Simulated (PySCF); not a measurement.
# C₆H₇NOS: runs on many settings, part 2 of 2

PySCF 2.14.0. Atoms count from 0.

## 6. Spin-spin couplings: CAM-B3LYP/6-311G**

The job: settings as JSON, then the geometry in Å.

```
{"job": {"kind": "j", "xc": "CAM-B3LYP", "basis": "6-311G**"}, "charge": 0, "multiplicity": 1}
C     -1.718692     1.463699     0.052338
C     -1.551242     0.249212    -0.437677
C     -1.029532    -0.924254     0.347709
C      0.127317    -1.563677    -0.368585
S     -0.036197    -2.944333    -1.209980
O      1.334298    -0.996016    -0.365195
C      1.574655     0.229335     0.314339
C      2.924006     0.664187     0.010142
N      3.982365     1.020572    -0.222952
H     -1.487407     1.706126     1.077915
H     -2.114781     2.266178    -0.545529
H     -1.800606     0.025555    -1.465933
H     -1.819840    -1.675025     0.416124
H     -0.749853    -0.614728     1.358727
H      1.488603     0.097363     1.403185
H      0.869307     1.004751    -0.016992
```

With the program's defaults for keys left out, this is: CAM-B3LYP/6-311G** indirect spin-spin coupling, non-relativistic, gas phase.

Log:

```text
coarse grid: 14632 points
cycle   1  E = -760.6884981950  dE =  1.615e+00  |g| = 8.457e-01  |ddm| = 3.415e+00
cycle   2  E = -760.4695282488  dE =  2.190e-01  |g| = 1.356e+00  |ddm| = 1.800e+00
cycle   3  E = -760.8591356254  dE = -3.896e-01  |g| = 1.548e-01  |ddm| = 1.107e+00
cycle   4  E = -760.8619398632  dE = -2.804e-03  |g| = 1.006e-01  |ddm| = 1.467e-01
cycle   5  E = -760.8637759636  dE = -1.836e-03  |g| = 1.755e-02  |ddm| = 7.784e-02
cycle   6  E = -760.8638448176  dE = -6.885e-05  |g| = 6.011e-03  |ddm| = 2.018e-02
cycle   7  E = -760.8638539279  dE = -9.110e-06  |g| = 2.732e-03  |ddm| = 7.231e-03
final grid: 138800 points
cycle   8  E = -760.8685977964  dE = -3.112e-05  |g| = 5.591e-03  |ddm| = 2.446e-02
cycle   9  E = -760.8685931007  dE =  4.696e-06  |g| = 7.087e-03  |ddm| = 1.033e-02
cycle  10  E = -760.8686050420  dE = -1.194e-05  |g| = 9.254e-04  |ddm| = 6.386e-03
cycle  11  E = -760.8686052444  dE = -2.024e-07  |g| = 2.751e-04  |ddm| = 8.902e-04
cycle  12  E = -760.8686052620  dE = -1.759e-08  |g| = 1.093e-04  |ddm| = 3.208e-04
cycle  13  E = -760.8686052647  dE = -2.777e-09  |g| = 4.575e-05  |ddm| = 1.158e-04
cycle  14  E = -760.8686052653  dE = -6.128e-10  |g| = 1.118e-05  |ddm| = 6.781e-05
converged SCF energy = -760.8686052653

Indirect spin-spin couplings (Hz)
  i      j    bonds     total        FC       PSO       DSO        SD
  0 C    9 H    1    143.360   142.289     0.403     0.668         -
  0 C   10 H    1    149.788   148.810     0.370     0.609         -
  0 C   11 H    2      1.344     3.072    -1.223    -0.505         -
  0 C   12 H    3      4.718     4.867     0.176    -0.325         -
  0 C   13 H    3      6.074     6.426    -0.429     0.077         -
  1 C    9 H    2     -2.337    -0.410    -1.457    -0.470         -
  1 C   10 H    2     -0.243     1.605    -1.353    -0.495         -
  1 C   11 H    1    150.555   149.600     0.026     0.929         -
  1 C   12 H    2     -8.532    -8.578     0.045     0.002         -
  1 C   13 H    2     -5.748    -5.508    -0.198    -0.041         -
  1 C   14 H    5     -0.615    -0.613     0.001    -0.003         -
  1 C   15 H    5     -0.465    -0.644    -0.377     0.556         -
  2 C    9 H    3      7.241     7.343    -0.178     0.075         -
  2 C   10 H    3     10.790    10.927     0.286    -0.423         -
  2 C   11 H    2      4.857     4.963    -0.004    -0.102         -
  2 C   12 H    1    134.862   133.236     0.592     1.034         -
  2 C   13 H    1    118.702   116.773     0.836     1.094         -
  2 C   14 H    4      0.416     0.352    -0.171     0.235         -
  2 C   15 H    4      0.252     0.168    -0.251     0.335         -
  3 C    9 H    4     -1.274    -1.307     0.104    -0.071         -
  3 C   10 H    4     -1.173    -1.191     0.202    -0.184         -
  3 C   11 H    3      2.667     2.447    -0.093     0.312         -
  3 C   12 H    2     -5.795    -5.483    -0.556     0.244         -
  3 C   13 H    2     -5.816    -5.923    -0.073     0.180         -
  3 C   14 H    3      0.476     0.566    -0.130     0.040         -
  3 C   15 H    3      1.532     1.632    -0.244     0.144         -
  4 S   12 H    3      0.372     0.754    -0.414     0.031         -
  4 S   13 H    3      0.843     0.963    -0.017    -0.103         -
  5 O   12 H    3     -0.425    -0.633    -0.022     0.231         -
  5 O   13 H    3      0.854     0.805     0.072    -0.023         -
  5 O   14 H    2     -2.344    -1.830    -0.551     0.037         -
  5 O   15 H    2     -2.029    -1.590    -0.460     0.020         -
  6 C    9 H    6      0.443     0.403    -0.164     0.204         -
  6 C   11 H    5     -0.153    -0.146     0.071    -0.078         -
  6 C   12 H    4      0.466     0.504     0.254    -0.292         -
  6 C   13 H    4      0.783     0.688    -0.309     0.404         -
  6 C   14 H    1    139.031   137.892     0.046     1.093         -
  6 C   15 H    1    141.528   140.467    -0.078     1.139         -
  7 C   13 H    5      0.191     0.148     0.090    -0.047         -
  7 C   14 H    2     -8.553    -8.556    -0.051     0.053         -
  7 C   15 H    2     -8.842    -8.861    -0.063     0.081         -
  8 N   14 H    3     -0.886    -0.642    -0.434     0.190         -
  8 N   15 H    3     -0.901    -0.649    -0.431     0.180         -
  9 H   10 H    2     -1.492    -1.234     3.112    -3.370         -
  9 H   11 H    3     14.075    15.015     2.223    -3.163         -
  9 H   12 H    4     -3.168    -3.037     0.770    -0.902         -
  9 H   13 H    4     -0.204    -0.489    -1.503     1.789         -
  9 H   14 H    7      0.183    -0.004    -0.768     0.955         -
  9 H   15 H    7      0.323     0.006    -1.420     1.737         -
 10 H   11 H    3      9.724    10.090     0.195    -0.560         -
 10 H   12 H    4     -3.227    -2.989     1.260    -1.498         -
 10 H   13 H    4     -0.410    -0.086     1.209    -1.533         -
 11 H   12 H    3      3.840     3.751     0.390    -0.301         -
 11 H   13 H    3      8.768     9.169     2.209    -2.609         -
 11 H   14 H    6     -0.164    -0.000     0.935    -1.098         -
 11 H   15 H    6      0.179     0.091    -0.241     0.329         -
 12 H   13 H    2    -12.243   -12.303     1.787    -1.727         -
 13 H   14 H    5     -0.229    -0.750    -2.218     2.739         -
 13 H   15 H    5      0.591     0.339    -1.056     1.308         -
 14 H   15 H    2    -14.257   -14.208     1.565    -1.614         -
```

Wall time 32 s (1 thread of AMD EPYC 9R14, shared host); peak memory 1.1 GiB.

The basis is not made for couplings: without tight functions at the nuclei these values are rough.

In short: J(C1,H11) 150.6 Hz, J(C0,H10) 149.8 Hz, J(C0,H9) 143.4 Hz (means over like pairs).

## 7. Comparing the runs: NMR shifts

Shifts (ppm) of some atoms, chosen among heavy atoms and hydrogens apart, means over like atoms, with basis size and wall time:

```tsv
run	C3	C1	C2	H14	H12	O5	N8	functions	time
PBE0/pcSseg-1	223.8	144.6	55.7	5.13	3.91	243.4	316.0	195	23 s
LDA/pcSseg-1	218.9	151.0	60.7	5.39	4.12	266.2	331.6	195	32 s
```

## 8. Side by side: spin-spin couplings

Couplings (Hz), each a mean over the pairs like the one named, with basis size and wall time:

```tsv
run	C0–H10	C1–H11	C0–H9	C6–H14	C2–H12	H14–H15	H9–H11	functions	time
mPW1PW91/cc-pVDZ	157.8	155.4	153.3	154.5	146.3	-13.3	11.5	165	17 s
CAM-B3LYP/6-311G**	149.8	150.6	143.4	140.3	126.8	-14.3	14.1	212	32 s
```

## 9. Outcome

The summary covers parts 1 to 2.

| quantity | value |
| --- | --- |
| 13C shifts against TMS (PBE0/pcSseg-1) | 223.8, 144.6, 128.8, 117.5, 55.7, 55.2 ppm |
| 1H shifts against TMS (PBE0/pcSseg-1, means over atoms taken as alike) | 6.17, 5.74, 5.55, 5.13, 3.91 ppm |
| 33S shifts against CS2 (PBE0/pcSseg-1) | 562 ppm |
| 17O shifts against H2O (PBE0/pcSseg-1) | 243.4 ppm |
| 15N shifts against NH3 (PBE0/pcSseg-1) | 316.0 ppm |
| lowest singlet (PBE0/def2-SVPD) | 3.05 eV (407 nm), f = 0.000 |
| brightest single state of those computed | state 3, 5.31 eV, f = 0.165 |
| lowest triplet | 2.63 eV |
| largest coupling of the table (mPW1PW91/cc-pVDZ) | 1J(C,H) C0–H10, 157.8 Hz |
| range of the shift of O5 | 243.4 to 266.2 ppm |
| range of J(C0,H10), mean over like pairs | 149.8 to 157.8 Hz |

What this shows: Single values in the summary come from the first sound run of each kind (PBE0/pcSseg-1; PBE0/def2-SVPD; mPW1PW91/cc-pVDZ), which need not be the best level. C3 (thiocarbonyl carbon) lies farthest downfield among carbon, at 223.8 ppm; low-lying n→π* states of the double bond to the heteroatom give a large paramagnetic term (-292 ppm). H11 (hydrogen on an alkene CH) lies farthest downfield among hydrogen, at 6.17 ppm; attached to an sp2 carbon and in the plane of the double bond. At PBE0/pcSseg-1: Shielding is most anisotropic at S4 (span 1158 ppm, paramagnetic term -1114 ppm). The lowest singlet, at 3.05 eV, is HOMO→LUMO 0.98 and is dark; of the 6 states computed, the strongest absorption comes from state 3 at 5.31 eV. The lowest triplet lies 0.42 eV below the lowest singlet (triplets in Tamm-Dancoff, singlets in full TDDFT). In the run at mPW1PW91/cc-pVDZ, the largest coupling of the table is C0–H10, 157.8 Hz, of which the Fermi-contact term gives 157.2 Hz. Couplings across rotatable bonds belong to this one conformer; where others are populated, the observed values are averages. Among the atoms with a shift in every run: Across the 2 runs the shift of O5 moves most, between 243.4 (PBE0/pcSseg-1) and 266.2 ppm (LDA/pcSseg-1). Part of that comes from the computed reference. The coupling C0–H10, as a mean over pairs of its kind, runs from 149.8 Hz (CAM-B3LYP/6-311G**) to 157.8 Hz (mPW1PW91/cc-pVDZ). Couplings from bases without tight functions are rough.
